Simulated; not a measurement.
# Two self-consistent states of GdGe2Ru2

An SCF can end in more than one state. Here GdGe2Ru2, a cell made from a known one by substitution, is run from each state found earlier: which lies lowest, and what else changes?

Program: an electronic-structure code. Level of theory: DFT, PBE, plane waves, PAW. These are calculated values, not measurements.

## 1. The structure

Cell: a = 4.245 Å, b = 4.344 Å, c = 5.743 Å, α = 68.80°, β = 70.88°, γ = 92.58°. First neighbours, in Å: Ge1: 1 Ru at 2.01; Ge2: 4 Ru at 2.46 to 2.78, 1 Ge at 2.66; Gd3: 3 Ru at 2.85 to 3.14, 3 Ge at 2.93 to 3.25; Ru4: 1 Ge at 2.01; Ru5: 4 Ge at 2.40 to 2.48, 1 Ru at 2.68.

Structure file:

```xyz
5
Lattice="-0.0968 4.2431 0.0615 4.3424 -0.0968 0.0002 2.1226 2.0015 -4.9470" Properties=species:S:1:pos:R:3 pbc="T T T"
Ge    2.1763    1.8827   -1.4950
Ge    4.0578    3.8733   -3.7885
Gd    2.1566    6.0132   -4.6845
Ru    2.0845    4.3492   -2.3758
Ru    4.3024    1.7398   -2.5972
```

The states: A, no atom with a moment over 0.3 μB (no spin polarisation); B, Gd3 up (collinear spin). Each run reads its own saved solution as saved_state.

## 2. State A: the run

input.yaml

```yaml
crystal:
  lattice:
    - [-0.096751, 4.24315, 0.061495]
    - [4.342426, -0.096751, 0.000165]
    - [2.122645, 2.001509, -4.947008]
  atoms:
    - { symbol: Ge, position: [0.307507, 0.358435, 0.306041] }
    - { symbol: Ge, position: [0.561284, 0.569196, 0.772817] }
    - { symbol: Gd, position: [0.96594, 0.049419, 0.958938] }
    - { symbol: Ru, position: [0.79965, 0.258247, 0.490189] }
    - { symbol: Ru, position: [0.178127, 0.737036, 0.527246] }
kpoints:
  mp_grid: { grid: [5, 5, 4], shift: [0.0, 0.0, 0.5] }
magnetization:
  spin_polarized: false
scf:
  occupations: { method: fermi_dirac }
  lower_state_search: "off"
  max_iter: 200
hamiltonian:
  pseudopotentials: { kind: paw }
  xc: pbe
basis:
  ecutwfc: 420
  fft_grid_basis: typed
output:
  forces: true
  stress: true
  eigenvalues: true
  bader: true
  populations: true
  elf: true
  write_potential: true
  volumetric_format: npy
  dos:
    e_range: [-12, 8]
    de: 0.05
    projected: { site_lists: { Gd: [Gd], Ge: [Ge], Ru: [Ru] } }
checkpoint:
  read: saved_state
```

## 4. State B: the run

Edit input.yaml of step 2 so:

```diff
@@ -14,3 +14,3 @@
 magnetization:
-  spin_polarized: false
+  spin_polarized: true
 scf:
```

(Steps that only read results are left out.)

Q: Predict the outcome of this session. Wanted: for each run, free energy; largest site moment; size of the net moment; gap; pressure; largest force.

The runs gave:

```
state  free energy (meV/atom)  largest site moment (μB)  size of the net moment (μB/cell)  gap (eV)  pressure (GPa)  largest force (eV/Å)  SCF cycles
    A                  1422.4                         –                                 –     metal            12.2                 10.89          15
    B                     0.0                      6.99                              7.02     metal            12.4                 11.02           8
```

State B wins by 1422.4 meV per atom over A. Not all runs allow spin: where it is off, the gap in energy is mostly the cost of forbidding moments, not two ends of one search.

Caveats: an open f shell without a U or exact exchange, whose levels then sit too near the Fermi level; open f shell without moments; the k mesh is coarse if the cell is a metal; atoms or cell far from equilibrium.

Of two timed runs behind this (inputs of 5 atoms), the shorter took 1.8 min of wall time and the longer 2.3 min, on one thread (processor not recorded). The program was a development build.
